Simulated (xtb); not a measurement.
**GFN2-xTB run of GaSi2NH8 (SMILES [SiH3]N[SiH2][GaH2])**

What is the energy change on altering one bond length of GaSi2NH8 at GFN2-xTB? 

The results are computed with xtb 6.7.1.

15 further runs of the same task are left out: 15 set aside as unsound or not needed.

## 1. The molecule

GaSi2NH8 has 12 atoms, charge 0, and is taken as a singlet. As SMILES, `[SiH3]N[SiH2][GaH2]`. Geometry: a GFN2-xTB relaxation, a rough one for these elements and not checked as a minimum. This is one conformer, not always the lowest.

Bond lengths: Si1–N2 1.725 Å, N2–Si3 1.749 Å, Si3–Ga4 2.403 Å, Si1–H5 1.488 Å, Si1–H6 1.461 Å, Si1–H7 1.470 Å, N2–H8 1.007 Å, Si3–H9 1.480 Å, Si3–H10 1.486 Å, Ga4–H11 1.619 Å, Ga4–H12 1.621 Å. Some angles: Si1–N2–Si3 126.1°, N2–Si3–Ga4 103.0°, Si1–N2–H8 116.5°, Si3–N2–H8 115.8°, N2–Si1–H5 105.0°, N2–Si1–H6 106.0°, N2–Si1–H7 112.3°, N2–Si3–H9 104.8°, N2–Si3–H10 108.0°, Ga4–Si3–H9 119.0°.

## 2. Energy and gradient at GFN2-xTB

The input, .CHRG:

```
0
```

The input, .UHF:

```
0
```

The input, struc.xyz:

```xyz
12

Si    -0.73916000     1.43550000    -0.65130000
N     -0.11878000     0.91295000     0.87148000
Si     0.82128000    -0.53389000     1.16047000
Ga     0.22853000    -1.94297000    -0.69364000
H     -1.39288000     0.23277000    -1.23549000
H     -1.69583000     2.49923000    -0.35351000
H      0.32164000     1.90138000    -1.55544000
H     -0.11547000     1.59388000     1.61392000
H      0.45228000    -0.95628000     2.53053000
H      2.25433000    -0.14525000     1.22891000
H      0.74410000    -1.76943000    -2.21859000
H     -0.76004000    -3.22788000    -0.69733000
```

On the command line:

```sh
$ xtb struc.xyz --grad --parallel 1 | tee xtb.out
```

The program printed, shortened:

```text
* xtb version 6.7.1
[...]
          :  # basis functions                  42          :
[...]
          :  # electrons                        24          :
[...]
          :  Hamiltonian                  GFN2-xTB          :
[...]
          :  net charge                          0          :
          :  unpaired electrons                  0          :
[...]
   *** convergence criteria satisfied after 13 iterations ***
[...]
         ::                     SUMMARY                     ::
         :::::::::::::::::::::::::::::::::::::::::::::::::::::
         :: total energy             -11.675234924362 Eh    ::
         :: gradient norm              0.000447712050 Eh/a0 ::
         :: HOMO-LUMO gap              3.895204630730 eV    ::
         ::.................................................::
         :: SCC energy               -11.773058776398 Eh    ::
         :: -> isotropic ES            0.048575501229 Eh    ::
         :: -> anisotropic ES          0.003715713270 Eh    ::
         :: -> anisotropic XC          0.002361429151 Eh    ::
         :: -> dispersion             -0.009221801799 Eh    ::
         :: repulsion energy           0.097823852036 Eh    ::
         :: add. restraining           0.000000000000 Eh    ::
         :: total charge              -0.000000000000 e     ::
         :::::::::::::::::::::::::::::::::::::::::::::::::::::
[...]
        12        2.0000           -0.3706804             -10.0867 (HOMO)
        13                         -0.2275343              -6.1915 (LUMO)
[...]
     #   Z          covCN         q      C6AA      α(0)
     1  14 Si       3.682     0.502    97.231    18.891
     2   7 N        2.500    -0.446    31.731     8.365
     3  14 Si       3.679     0.457    98.351    19.001
     4  31 Ga       2.698     0.065   217.105    33.043
     5   1 H        0.911    -0.111     5.957     3.818
     6   1 H        0.919    -0.094     5.346     3.616
     7   1 H        0.917    -0.081     4.945     3.478
     8   1 H        0.862     0.153     1.384     1.843
     9   1 H        0.913    -0.080     4.900     3.463
    10   1 H        0.911    -0.082     4.972     3.488
    11   1 H        0.880    -0.148     7.593     4.314
    12   1 H        0.879    -0.137     7.096     4.170
[...]
     #   Z sym  total        # sym  WBO       # sym  WBO       # sym  WBO
 ---------------------------------------------------------------------------
     1  14 Si   3.756 --     2 N    1.105     6 H    0.885     7 H    0.873
                             5 H    0.808
     2   7 N    3.287 --     1 Si   1.105     3 Si   1.013     8 H    0.963
     3  14 Si   3.691 --     2 N    1.013     9 H    0.837    10 H    0.832
                             4 Ga   0.783    12 H    0.110    11 H    0.109
     4  31 Ga   2.757 --    12 H    0.795    11 H    0.795     3 Si   0.783
     5   1 H    0.988 --     1 Si   0.808
     6   1 H    0.991 --     1 Si   0.885
     7   1 H    0.993 --     1 Si   0.873
     8   1 H    0.976 --     2 N    0.963
     9   1 H    0.994 --     3 Si   0.837
    10   1 H    0.993 --     3 Si   0.832
    11   1 H    0.978 --     4 Ga   0.795     3 Si   0.109
[...]
molecular dipole:
                 x           y           z       tot (Debye)
 q only:        0.218       1.066       0.819
   full:        0.225       0.889       0.719       2.962
molecular quadrupole (traceless):
[...]
          | TOTAL ENERGY              -11.675234924362 Eh   |
          | GRADIENT NORM               0.000447712050 Eh/α |
          | HOMO-LUMO GAP               3.895204630730 eV   |
           -------------------------------------------------
[...]
```

Standard error:

```text
normal termination of xtb
```

Run time: 0.034 s. Hardware: 1 thread of Intel Xeon 6975P-C (Granite Rapids), shared host.

## 3. The distorted shape, same level

The input, mol.xyz:

```xyz
12
start
Si    -0.244872     2.077959    -0.649455
N      0.375508     1.555409     0.873325
Si     1.315568     0.108569     1.162315
Ga     0.722818    -1.300511    -0.691795
H     -0.898592     0.875229    -1.233645
H     -1.201542     3.141689    -0.351665
H      0.815928     2.543839    -1.553595
H      0.378818     2.236339     1.615765
H      0.946568    -0.313821     2.532375
H      2.748618     0.497209     1.230755
H      1.238388    -1.126971    -2.216745
H     -0.760040    -3.227880    -0.697330
```

On the command line:

```sh
$ xtb mol.xyz --json --grad > xtb.out
```

The program printed, shortened:

```text
* xtb version 6.7.1
[...]
          :  # basis functions                  42          :
[...]
          :  # electrons                        24          :
[...]
          :  Hamiltonian                  GFN2-xTB          :
[...]
          :  net charge                          0          :
          :  unpaired electrons                  0          :
[...]
   *** convergence criteria satisfied after 14 iterations ***
[...]
         ::                     SUMMARY                     ::
         :::::::::::::::::::::::::::::::::::::::::::::::::::::
         :: total energy             -11.639770178564 Eh    ::
         :: gradient norm              0.049890326479 Eh/a0 ::
         :: HOMO-LUMO gap              2.366413999223 eV    ::
         ::.................................................::
         :: SCC energy               -11.735197552858 Eh    ::
         :: -> isotropic ES            0.054711410537 Eh    ::
         :: -> anisotropic ES          0.006487383151 Eh    ::
         :: -> anisotropic XC          0.003942965906 Eh    ::
         :: -> dispersion             -0.009849616088 Eh    ::
         :: repulsion energy           0.095427374294 Eh    ::
         :: add. restraining           0.000000000000 Eh    ::
         :: total charge               0.000000000000 e     ::
         :::::::::::::::::::::::::::::::::::::::::::::::::::::
[...]
        12        2.0000           -0.3485113              -9.4835 (HOMO)
        13                         -0.2615472              -7.1171 (LUMO)
[...]
molecular dipole:
                 x           y           z       tot (Debye)
 q only:        0.799       1.956       0.940
   full:        0.970       1.984       0.847       6.013
molecular quadrupole (traceless):
[...]
          | TOTAL ENERGY              -11.639770178564 Eh   |
          | GRADIENT NORM               0.049890326479 Eh/α |
          | HOMO-LUMO GAP               2.366413999223 eV   |
           -------------------------------------------------
[...]
```

Standard error:

```text
normal termination of xtb
```

Wall time 0.034 s (1 thread of Intel Xeon 6975P-C (Granite Rapids), shared host).

## 4. Results

Level: GFN2-xTB.

| quantity | value |
| --- | --- |
| first shape: total energy | -11.67523 Eh |
| first shape: dipole moment | 2.96 D |
| first shape: HOMO energy | -10.09 eV |
| first shape: LUMO energy | -6.19 eV |
| first shape: HOMO–LUMO gap | 3.90 eV |
| first shape: dispersion energy | -24.21 kJ/mol |
| first shape: largest force on an atom | 0.011 eV/Å |
| first shape: mean polarisability (D4 model) | 107.5 bohr³ |
| distorted shape: total energy | -11.63977 Eh |
| distorted shape: dipole moment | 6.01 D |
| distorted shape: HOMO energy | -9.48 eV |
| distorted shape: LUMO energy | -7.12 eV |
| distorted shape: HOMO–LUMO gap | 2.37 eV |
| distorted shape: dispersion energy | -25.86 kJ/mol |
| distorted shape: largest force on an atom | 1.775 eV/Å |
| distorted shape: mean polarisability (D4 model) | 115.3 bohr³ |
| energy change with the Ga4–H12 bond stretched from 1.621 to 2.432 Å | 0.965 eV |

In words: With the Ga4–H12 bond stretched from 1.621 to 2.432 Å the energy rises by 0.97 eV (93.1 kJ/mol). Mulliken charges (distorted shape) run from -0.45 on N2 to +0.51 on Si1.
